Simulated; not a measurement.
# TiTe3: a trial structure relaxed, part 2 of 4

Aim: relax TiTe3 from this start, Ni3Sn (D0_19) type (P6_3/mmc, No. 194), and see where it ends.

DFT PBE, scalar-relativistic, plane waves, PAW. The steps go on from the part before.

## 4. A loose first relaxation (candidate A)

Contents of input.yaml:

```yaml
crystal:
  lattice:
    - [10.3337874619, 0.0, 0.0]
    - [-5.166893731, 8.9493224594, 0.0]
    - [0.0, 0.0, 3.135814592]
  atoms:
    - { symbol: Ti, position: [0.3333333333, 0.6666666667, 0.25] }
    - { symbol: Ti, position: [0.6666666667, 0.3333333333, 0.75] }
    - { symbol: Te, position: [0.7947100034, 0.5894200068, 0.25] }
    - { symbol: Te, position: [0.2052899966, 0.7947100034, 0.75] }
    - { symbol: Te, position: [0.4105799932, 0.2052899966, 0.25] }
    - { symbol: Te, position: [0.2052899966, 0.4105799932, 0.75] }
    - { symbol: Te, position: [0.7947100034, 0.2052899966, 0.25] }
    - { symbol: Te, position: [0.5894200068, 0.7947100034, 0.75] }
basis:
  ecutwfc: 420
kpoints:
  mp_grid: { grid: [3, 3, 6] }
hamiltonian:
  xc: pbe
scf:
  occupations: { method: gaussian, width: 0.1 }
  lower_state_search: "off"
output:
  forces: true
  stress: true
  eigenvalues: true
relax:
  adjacent_minimum: "off"
  f_tol: 0.04
  max_steps: 70
  cell: { stress_tol: 0.4 }
```

Started as:

```console
$ dft run input.yaml --threads 1 --pin off --max-ram 2560MiB --backend cpu --events-out ev --progress --plain --runs-dir out
```

Output:

```text
Warning: RAYON_NUM_THREADS=1 ignored (pool sized by the plan → 1); use --threads N
Engine: dft, aarch64-unknown-linux-gnu
Pseudopotentials: kind: paw
Pseudopotential: Ti, paw, valence charge 12, recommended cutoff 420 eV (normal), Ti.paw
Pseudopotential: Te, paw, valence charge 16, recommended cutoff 420 eV (normal), Te.paw
Functional definition: PBE
  parameter kappa = 0.804
  parameter beta = 0.06672455060314922
  exchange = pbe_x(kappa = kappa, mu = beta*pi^2/3)
  correlation = pbe_c(beta = beta)
Crystal: 8 atoms, lattice volume = 290.001 Å³
Basis set: ecut = 420 eV, 5663 PW (Γ), exchange–correlation on 144×144×48 points (8 copies of the dense FFT grid, shifted against one another)
Bands: 72, of which v1, the nominal top of the filled ones, is band 60 counted from 1 (59 counted from 0)
Symmetry: 24 space group operations
Space group: P63/mmc (ITA 194), of the structure as read, at distance tolerance 6.6e-5 Å
k-points: 12 of 54
Non-local potential: Ti, projectors of the file, l = 0: 3, l = 1: 2, l = 2: 3, l = 3: 1
Non-local potential: Te, projectors of the file, l = 0: 2, l = 1: 2, l = 2: 2, l = 3: 2
PAW form: soft (Blöchl's): semilocal exchange-correlation on the pseudo side does not see the compensation charge
PAW one-centre angular grid: Ti, 590 points (default); XC on 64 Gauss nodes
PAW one-centre angular grid: Te, 590 points (default); XC on 64 Gauss nodes
Initial density: superposition of atomic densities (neutral atoms: chi_scale 0, normalization atom), corrected by the library's trained network
Initial wavefunctions: pseudopotential atomic-orbital guess
Functional: x = pbe(κ = 0.804, μ = 0.2195149727645171), c = pbe(β = 0.06672455060314922)
SCF iter   1: F=—  HF=-46881.369475 eV  |F-HF|=—  |Δ(HF+E_count)|=         —  Δρ=3.12e-3  dr2=6.68e-2  ethr=1.77e-3  ⟨swp⟩=7.0  Hψ=3350  notcnv=0
preconditioner: auto → LDOS  [metal: Δε(μ)=0.060 eV  Ē_g=6.398 eV  σ=0.100 eV  W_gap=0.33  n_scr=62 (ndim 8)  ℏωp=14.5 eV  f_vac=0.172  D(μ)=12.56/eV (n_scr^D=116)  β→1.0]
SCF iter   2: F=—  HF=-46881.372696 eV  |F-HF|=—  |Δ(HF+E_count)|=   3.22e-3  Δρ=2.03e-3  dr2=2.36e-2  ethr=5.56e-5  ⟨swp⟩=2.0  Hψ=1709  notcnv=0  defer=45
SCF iter   3: F=—  HF=-46881.368865 eV  |F-HF|=—  |Δ(HF+E_count)|=   3.83e-3  Δρ=5.70e-4  dr2=1.12e-3  ethr=1.97e-5  ⟨swp⟩=2.0  Hψ=1481  notcnv=0  defer=45
SCF iter   4: F=—  HF=-46881.368939 eV  |F-HF|=—  |Δ(HF+E_count)|=   7.48e-5  Δρ=2.26e-4  dr2=2.40e-4  ethr=9.36e-7  ⟨swp⟩=2.0  Hψ=1499  notcnv=0  defer=45
SCF iter   5: F=—  HF=-46881.368954 eV  |F-HF|=—  |Δ(HF+E_count)|=   1.50e-5  Δρ=8.95e-5  dr2=4.86e-5  ethr=2.00e-7  ⟨swp⟩=3.0  Hψ=1556  notcnv=0  defer=45
SCF iter   6: F=—  HF=-46881.368941 eV  |F-HF|=—  |Δ(HF+E_count)|=   1.31e-5  Δρ=1.66e-5  dr2=1.51e-6  ethr=4.05e-8  ⟨swp⟩=2.0  Hψ=1064  notcnv=0  defer=45
SCF iter   7: F=-46881.368942 eV  HF=-46881.368942 eV  |F-HF|=3.91e-9  |Δ(HF+E_count)|=   3.08e-7  Δρ=3.81e-6  dr2=4.44e-8  ethr=8.33e-11  ⟨swp⟩=8.9  Hψ=4317  notcnv=0
SCF 1 converged in 7 iterations: F = -46881.368942 eV  dr2 = 4.44e-8
relax step   1: F+E_penalty+E_count = -46881.36894168 eV  Δ(F+E_penalty+E_count) = +0.000e0 eV  max|allowed force component| = 1.095e-1 eV/Å  Δτ_max = 0.0000 Å  P = +0.154 GPa  Ω = 290.001 Å³  (7 SCF iters, dr2 threshold 1.00e-7 eV, accepted)
Crystal: 8 atoms, lattice volume = 299.007 Å³
Basis set: ecut = 420 eV, 5873 PW (Γ), exchange–correlation on 144×144×48 points (8 copies of the dense FFT grid, shifted against one another)
Initial density: handed on by an earlier stage of this run
Initial wavefunctions: those handed on with the density
iter 1 solved again at ethr=2.35e-4 eV; its pass at ethr=3.10e-3 eV (dr2=2.82e-1 eV) is discarded
SCF iter   1: F=—  HF=-46881.455600 eV  |F-HF|=—  |Δ(HF+E_count)|=         —  Δρ=6.66e-3  dr2=2.83e-1  ethr=2.35e-4  ⟨swp⟩=1.0  Hψ=3927  notcnv=0
preconditioner: auto → LDOS  [metal: Δε(μ)=0.041 eV  Ē_g=6.368 eV  σ=0.100 eV  W_gap=0.23  n_scr=62 (ndim 8)  ℏωp=14.2 eV  f_vac=0.177  D(μ)=7.47/eV (n_scr^D=50)  β→1.0]
SCF iter   2: F=—  HF=-46881.451507 eV  |F-HF|=—  |Δ(HF+E_count)|=   4.09e-3  Δρ=5.72e-3  dr2=2.98e-1  ethr=2.35e-4  ⟨swp⟩=3.8  Hψ=1791  notcnv=0
SCF iter   3: F=—  HF=-46881.427295 eV  |F-HF|=—  |Δ(HF+E_count)|=   2.42e-2  Δρ=1.01e-3  dr2=6.24e-3  ethr=2.35e-4  ⟨swp⟩=2.4  Hψ=1115  notcnv=0
SCF iter   4: F=—  HF=-46881.427192 eV  |F-HF|=—  |Δ(HF+E_count)|=   1.03e-4  Δρ=1.99e-4  dr2=1.89e-4  ethr=5.20e-6  ⟨swp⟩=1.9  Hψ=938  notcnv=0
SCF iter   5: F=—  HF=-46881.427156 eV  |F-HF|=—  |Δ(HF+E_count)|=   3.58e-5  Δρ=6.45e-5  dr2=1.54e-5  ethr=1.58e-7  ⟨swp⟩=2.5  Hψ=1352  notcnv=0
SCF iter   6: F=—  HF=-46881.427158 eV  |F-HF|=—  |Δ(HF+E_count)|=   2.45e-6  Δρ=2.40e-5  dr2=1.42e-6  ethr=1.28e-8  ⟨swp⟩=2.7  Hψ=1540  notcnv=0
SCF iter   7: F=-46881.427159 eV  HF=-46881.427159 eV  |F-HF|=2.97e-7  |Δ(HF+E_count)|=   5.77e-7  Δρ=9.21e-6  dr2=4.42e-7  ethr=6.67e-10  ⟨swp⟩=7.1  Hψ=3406  notcnv=0
the search or the solves at the SCF's close seem to have found levels that the self-consistency loop had missed (the run counts 2). By its estimate they hold under 1e-12 electrons; where the run keeps them, the occupations were computed again with them
SCF 2 converged in 7 iterations: F = -46881.427159 eV  dr2 = 4.42e-7
relax step   2: F+E_penalty+E_count = -46881.42715859 eV  Δ(F+E_penalty+E_count) = -5.822e-2 eV  max|allowed force component| = 3.817e-2 eV/Å  Δτ_max = 0.0572 Å  P = +0.303 GPa  Ω = 299.007 Å³  energy of the carried Pulay correction = -1.031e-3 eV  (7 SCF iters, dr2 threshold 8.00e-7 eV, accepted)
Crystal: 8 atoms, lattice volume = 303.856 Å³
Basis set: ecut = 420 eV, 5927 PW (Γ), exchange–correlation on 144×144×48 points (8 copies of the dense FFT grid, shifted against one another)
iter 1 solved again at ethr=2.20e-4 eV; its pass at ethr=3.10e-3 eV (dr2=2.64e-1 eV) is discarded
SCF iter   1: F=—  HF=-46881.421335 eV  |F-HF|=—  |Δ(HF+E_count)|=         —  Δρ=5.67e-3  dr2=2.65e-1  ethr=2.20e-4  ⟨swp⟩=1.0  Hψ=3749  notcnv=0
preconditioner: auto → LDOS  [metal: Δε(μ)=0.010 eV  Ē_g=6.235 eV  σ=0.100 eV  W_gap=0.06  n_scr=62 (ndim 8)  ℏωp=14.1 eV  f_vac=0.175  D(μ)=4.33/eV (n_scr^D=18)  β→1.0]
SCF iter   2: F=—  HF=-46881.490800 eV  |F-HF|=—  |Δ(HF+E_count)|=   6.95e-2  Δρ=1.29e-2  dr2=1.45e0  ethr=2.20e-4  ⟨swp⟩=3.0  Hψ=1369  notcnv=0  defer=2  recentre
SCF iter   3: F=—  HF=-46881.400876 eV  |F-HF|=—  |Δ(HF+E_count)|=   8.99e-2  Δρ=2.80e-3  dr2=6.18e-2  ethr=2.20e-4  ⟨swp⟩=2.9  Hψ=1235  notcnv=0  defer=2
SCF iter   4: F=—  HF=-46881.396037 eV  |F-HF|=—  |Δ(HF+E_count)|=   4.84e-3  Δρ=1.97e-4  dr2=1.92e-4  ethr=5.15e-5  ⟨swp⟩=1.2  Hψ=923  notcnv=0  defer=4
SCF iter   5: F=—  HF=-46881.395966 eV  |F-HF|=—  |Δ(HF+E_count)|=   7.04e-5  Δρ=8.57e-5  dr2=5.40e-5  ethr=1.60e-7  ⟨swp⟩=3.3  Hψ=1954  notcnv=0  defer=4
SCF iter   6: F=—  HF=-46881.395967 eV  |F-HF|=—  |Δ(HF+E_count)|=   4.07e-7  Δρ=4.25e-5  dr2=1.17e-5  ethr=4.50e-8  ⟨swp⟩=1.4  Hψ=854  notcnv=0  defer=4
SCF iter   7: F=-46881.395967 eV  HF=-46881.395967 eV  |F-HF|=6.30e-8  |Δ(HF+E_count)|=   2.71e-7  Δρ=7.44e-6  dr2=1.50e-7  ethr=6.67e-10  ⟨swp⟩=6.9  Hψ=3582  notcnv=0
the search or the solves at the SCF's close seem to have found levels that the self-consistency loop had missed (the run counts 1). By its estimate they hold under 1e-12 electrons; where the run keeps them, the occupations were computed again with them
SCF 3 converged in 7 iterations: F = -46881.395967 eV  dr2 = 1.50e-7
relax step   3: F+E_penalty+E_count = -46881.39596701 eV  Δ(F+E_penalty+E_count) = +3.119e-2 eV  max|allowed force component| = 1.585e-1 eV/Å  Δτ_max = 0.0174 Å  P = -0.456 GPa  Ω = 303.856 Å³  energy of the carried Pulay correction = -1.573e-3 eV  (7 SCF iters, dr2 threshold 8.00e-7 eV, rejected (line search))
[... 13 lines left out ...]
relax step   4: F+E_penalty+E_count = -46881.44806210 eV  Δ(F+E_penalty+E_count) = -2.090e-2 eV  max|allowed force component| = 5.160e-3 eV/Å  Δτ_max = 0.0191 Å  P = -0.231 GPa  Ω = 296.638 Å³  energy of the carried Pulay correction = -7.626e-4 eV  (8 SCF iters, accepted)
[... 13 lines left out ...]
relax step   5: F+E_penalty+E_count = -46881.46066359 eV  Δ(F+E_penalty+E_count) = -1.260e-2 eV  max|allowed force component| = 2.418e-2 eV/Å  Δτ_max = 0.0326 Å  P = -0.332 GPa  Ω = 288.363 Å³  energy of the carried Pulay correction = +1.910e-4 eV  (8 SCF iters, accepted)
[... 11 lines left out ...]
relax step   6: F+E_penalty+E_count = -46881.46899834 eV  Δ(F+E_penalty+E_count) = -8.335e-3 eV  max|allowed force component| = 1.684e-2 eV/Å  Δτ_max = 0.0321 Å  P = -0.206 GPa  Ω = 280.591 Å³  energy of the carried Pulay correction = +1.112e-3 eV  (6 SCF iters, dr2 threshold 8.00e-7 eV, accepted)
[... 10 lines left out ...]
relax step   7: F+E_penalty+E_count = -46881.47294380 eV  Δ(F+E_penalty+E_count) = -3.945e-3 eV  max|allowed force component| = 1.090e-2 eV/Å  Δτ_max = 0.0108 Å  P = +0.002 GPa  Ω = 277.994 Å³  energy of the carried Pulay correction = +1.425e-3 eV  (5 SCF iters, dr2 threshold 8.00e-7 eV, accepted)
Initial wavefunctions: pseudopotential atomic-orbital guess (no wavefunctions were taken with the density)
iter 1 solved again at ethr=4.31e-7 eV; its pass at ethr=3.10e-3 eV (dr2=5.17e-4 eV) is discarded
SCF iter   1: F=—  HF=-46881.469991 eV  |F-HF|=—  |Δ(HF+E_count)|=         —  Δρ=1.65e-4  dr2=2.98e-6  ethr=4.31e-7  ⟨swp⟩=3.6  Hψ=5304  notcnv=0
preconditioner: auto → LDOS  [metal: Δε(μ)=0.040 eV  Ē_g=6.326 eV  σ=0.100 eV  W_gap=0.22  n_scr=62 (ndim 8)  ℏωp=14.8 eV  f_vac=0.139  D(μ)=6.59/eV (n_scr^D=44)  β→1.0]
SCF iter   2: F=—  HF=-46881.471685 eV  |F-HF|=—  |Δ(HF+E_count)|=   1.69e-3  Δρ=1.56e-5  dr2=8.12e-7  ethr=2.48e-9  ⟨swp⟩=3.3  Hψ=1780  notcnv=0
SCF iter   3: F=—  HF=-46881.471685 eV  |F-HF|=—  |Δ(HF+E_count)|=   8.91e-8  Δρ=3.85e-6  dr2=3.01e-8  ethr=6.77e-10  ⟨swp⟩=2.0  Hψ=1558  notcnv=0
SCF iter   4: F=-46881.471685 eV  HF=-46881.471685 eV  |F-HF|=7.42e-10  |Δ(HF+E_count)|=   5.29e-7  Δρ=1.22e-6  dr2=4.36e-9  ethr=4.27e-12  ⟨swp⟩=7.8  Hψ=3598  notcnv=0
SCF 8 converged in 4 iterations: F = -46881.471685 eV  dr2 = 4.36e-9
relax step   8: F+E_penalty+E_count = -46881.47168543 eV  Δ(F+E_penalty+E_count) = +1.258e-3 eV  max|allowed force component| = 1.079e-2 eV/Å  Δτ_max = 0.0000 Å  P = +0.002 GPa  Ω = 277.994 Å³  stress off target by 1.17e-1 GPa  SCF on the basis re-selected at this cell (its energy is not comparable with the rows above)  (4 SCF iters)
basis re-selected at this cell: Δ(F+E_penalty+E_count) = +1.258e-3 eV, ΔP = +0.000 GPa vs the last step (what re-selecting the basis moved, of the pressure what is left beyond the Pulay correction that the steps carried, after the strain that the cell walked since its last selection, with what the two solves' SCF thresholds leave and, on support functions, any second-order correction that the steps lacked; it is no measure of the basis error at this ecutwfc). This SCF's stress stands 1.17e-1 GPa from its target on what of the cell is left free (relax.cell.stress_tol is 4.00e-1 GPa) and its largest allowed force component is 1.08e-2 eV/Å (relax.f_tol is 4.00e-2 eV/Å): within both
SCF converged after 4 iterations
Free energy (F): -46881.471685 eV
Harris-Foulkes:  -46881.471685 eV  (|F-HF|=7.42e-10)
Internal energy: -46881.438754 eV  (E = F + TS)
E sigma→0 (E₀):  -46881.455220 eV
Entropy (-TS):   -0.032931 eV (-4.116 meV/atom)
Fermi energy:    6.887801 eV
--- Per-component energies (eV) ---
  E_band       = -2177.958165
  E_kinetic    = 1624.404078
  E_local      = -12927.718659  (includes V_loc(G=0)·N_el)
  E_nonlocal   = -1844.530204
  E_hartree    = 7228.424234
  E_xc         = -938.553377
  E_vxc        = -865.649951  (∫ρ·V_xc dr)
  E_paw        = -30069.128365  (= ΣΔE_a)
  E_vpaw       = -2621.318368  (= ΣTr[D̂ρ^β])
  E_aug_tail   = -0.000890  (compensation charges beyond the density's cutoff)
  E_ewald      = -9954.335572
  E_smearing   = -0.032931  (= −TS)
  E_closure    = 0.000000  (closes the sum)
  Σ components = -46881.471685   (vs F -46881.471685, Δ=0.00e0)
--- Forces (eV/Å), atoms counted from 1 ---
  atom   1  Ti     0.00000000    -0.00000000     0.00000000
  atom   2  Ti    -0.00000000     0.00000000     0.00000000
  atom   3  Te     0.00000000    -0.01078666     0.00000000
  atom   4  Te     0.00934152    -0.00539333     0.00000000
  atom   5  Te     0.00934152     0.00539333     0.00000000
  atom   6  Te    -0.00000000     0.01078666     0.00000000
  atom   7  Te    -0.00934152     0.00539333     0.00000000
  atom   8  Te    -0.00934152    -0.00539333     0.00000000
  max |Σ_I F_I| component: 5.20e-18 eV/Å
--- Stress (GPa, compression-positive) ---
       -0.055168      -0.000000       0.000000
       -0.000000      -0.055168      -0.000000
        0.000000      -0.000000       0.117426
  P = ⅓ Tr σ = 0.0024 GPa (0.024 kbar)
--- Band table (eV; the first three rows and the last of 12) ---
  k-point 0: bands = ["-50.1167", "-50.1167", "-29.5867", "-29.5867", "-29.5865", "-29.5865", "-29.5864", "-29.5862", "-29.5557", "-29.5552", "-29.5552", "-29.5536", "-29.5536", "-29.5525", "-29.5049", "-29.5037", "-29.4989", "-29.4989", "-29.4983", "-29.4983", "-29.4692", "-29.4692", "-29.4666", "-29.4666", "-29.4666", "-29.4618", "-29.4605", "-29.4591", "-29.4591", "-29.4581", "-29.4577", "-29.4577", "-26.4213", "-26.4213", "-26.4213", "-26.4213", "-26.2533", "-26.2533", "-5.1454", "-4.4458", "-4.3969", "-4.3969", "-4.0401", "-4.0401", "2.2540", "3.5244", "3.5422", "3.5422", "4.0815", "4.0815", "4.2023", "5.4312", "5.4312", "5.6529", "5.6529", "6.7249", "7.1765", "7.3004", "7.3004", "7.3376", "7.3376", "7.6985", "8.4665", "8.4665", "8.9322", "9.1476", "9.1476", "9.5776", "10.6735", "10.6735", "10.8917", "11.0209"]
  k-point 1: bands = ["-50.1140", "-50.1140", "-29.5754", "-29.5754", "-29.5752", "-29.5752", "-29.5752", "-29.5749", "-29.5588", "-29.5584", "-29.5584", "-29.5571", "-29.5571", "-29.5560", "-29.5070", "-29.5060", "-29.5042", "-29.5042", "-29.5036", "-29.5036", "-29.4685", "-29.4685", "-29.4663", "-29.4663", "-29.4660", "-29.4618", "-29.4598", "-29.4579", "-29.4568", "-29.4568", "-29.4557", "-29.4557", "-26.4157", "-26.4157", "-26.4156", "-26.4156", "-26.2863", "-26.2863", "-4.8004", "-4.1239", "-4.0965", "-4.0965", "-3.7595", "-3.7595", "2.6506", "3.8873", "3.8873", "3.8908", "4.1326", "4.1326", "4.5582", "5.3452", "5.3452", "5.8238", "5.8238", "5.9784", "6.2502", "6.2502", "6.3292", "6.7044", "6.7044", "7.8448", "8.1645", "8.2759", "8.6992", "8.6992", "9.0939", "9.0939", "9.4792", "9.4792", "9.5243", "9.5243"]
  k-point 2: bands = ["-50.1088", "-50.1088", "-29.5651", "-29.5651", "-29.5648", "-29.5642", "-29.5642", "-29.5632", "-29.5536", "-29.5533", "-29.5532", "-29.5532", "-29.5530", "-29.5530", "-29.5145", "-29.5145", "-29.5141", "-29.5141", "-29.5108", "-29.5102", "-29.4671", "-29.4671", "-29.4659", "-29.4659", "-29.4645", "-29.4621", "-29.4576", "-29.4566", "-29.4513", "-29.4513", "-29.4508", "-29.4508", "-26.4043", "-26.4043", "-26.4043", "-26.4043", "-26.3516", "-26.3516", "-3.8729", "-3.3321", "-3.3099", "-3.3099", "-3.0590", "-3.0590", "3.2700", "3.5065", "3.6548", "3.6548", "3.8223", "3.8223", "4.0492", "4.7314", "4.7451", "4.7451", "4.9645", "4.9645", "5.3880", "5.3880", "5.5615", "6.8264", "6.8264", "7.8622", "8.2560", "8.2560", "8.5613", "8.6608", "8.6608", "8.7852", "9.3763", "9.3763", "9.7869", "9.7869"]
  k-point 11: bands = ["-50.1061", "-50.1061", "-29.5680", "-29.5680", "-29.5679", "-29.5679", "-29.5674", "-29.5674", "-29.5433", "-29.5433", "-29.5428", "-29.5428", "-29.5426", "-29.5426", "-29.5196", "-29.5196", "-29.5195", "-29.5195", "-29.5124", "-29.5124", "-29.4661", "-29.4661", "-29.4661", "-29.4661", "-29.4630", "-29.4630", "-29.4556", "-29.4556", "-29.4478", "-29.4478", "-29.4478", "-29.4478", "-26.3987", "-26.3987", "-26.3987", "-26.3987", "-26.3840", "-26.3840", "-2.9733", "-2.9733", "-2.6722", "-2.6722", "-2.6612", "-2.6612", "2.1476", "2.1476", "2.7176", "2.7176", "2.7742", "2.7742", "4.7572", "4.7572", "4.7907", "4.7907", "4.8433", "4.8433", "6.3881", "6.3881", "6.6884", "6.6884", "7.1460", "7.1460", "7.9310", "7.9310", "8.0728", "8.0728", "9.1306", "9.1306", "10.0085", "10.0085", "10.2232", "10.2232"]
--- Relaxed structure (7 steps of the walk, 6 accepted, 1 SCFs on fresh bases) ---
  F+E_penalty+E_count = -46881.47168543 eV   max|allowed force component| = 1.079e-2 eV/Å   (the final SCF, on the basis selected at the relaxed cell)
  cell:  # Å, volume = 277.9937 Å³
    - [9.933377933037683, 2.7749128411545262e-11, -4.009024661177434e-34]
    - [-4.966688966542872, 8.602557635388516, 1.762813973519563e-33]
    - [-1.2165489254212514e-34, 5.474470164395631e-34, 3.253197043778232]
  atoms:
    - { symbol: Ti, position: [0.3333333333333333, 0.6666666666666666, 0.24999999999999997] }
    - { symbol: Ti, position: [0.6666666666666665, 0.3333333333333333, 0.75] }
    - { symbol: Te, position: [0.7967961562342645, 0.5935923124685294, 0.24999999999999997] }
    - { symbol: Te, position: [0.20320384376573528, 0.7967961562342646, 0.75] }
    - { symbol: Te, position: [0.40640768753147055, 0.20320384376573528, 0.24999999999999997] }
    - { symbol: Te, position: [0.20320384376573528, 0.4064076875314706, 0.75] }
    - { symbol: Te, position: [0.7967961562342644, 0.2032038437657353, 0.24999999999999997] }
    - { symbol: Te, position: [0.5935923124685291, 0.7967961562342645, 0.75] }
```

Run time: 2.2 min. Hardware: 1 thread of Arm Neoverse V2, shared host; peak memory 0.62 GiB.

Step by step:

| step | E - E(step 1) (eV/cell) | largest force component (eV/Å) | pressure (GPa) | volume (Å³) |
| --- | --- | --- | --- | --- |
| 1 | 0.0000 | 0.1095 | 0.15 | 290.00 |
| 2 | -0.0582 | 0.0382 | 0.30 | 299.01 |
| 3 | -0.0270 | 0.1585 | -0.46 | 303.86 |
| 4 | -0.0791 | 0.0052 | -0.23 | 296.64 |
| 5 | -0.0917 | 0.0242 | -0.33 | 288.36 |
| 6 | -0.1001 | 0.0168 | -0.21 | 280.59 |
| 7 | -0.1040 | 0.0109 | 0.00 | 277.99 |
| 8 | -0.1027 | 0.0108 | 0.00 | 277.99 |

Step 1 is the start. Step 8 repeats the geometry before it on a plane-wave basis chosen anew for that cell, so its energy need not be comparable with the rows above. Step 3 was tried and not accepted.

|  | before | after | change |
| --- | --- | --- | --- |
| a (Å) | 10.334 | 9.933 | -3.9 % |
| b (Å) | 10.334 | 9.933 | -3.9 % |
| c (Å) | 3.136 | 3.253 | +3.7 % |
| volume (Å³/atom) | 36.25 | 34.75 | -4.1 % |
| shortest distance (Å) | 2.777 | 2.767 | -0.3 % |
| space group (0.01 Å) | P6_3/mmc | P6_3/mmc | same |

Forces and stress were held to the start's 24 operations: a distortion of lower symmetry was not tested.

(Continued in part 3 of 4.)
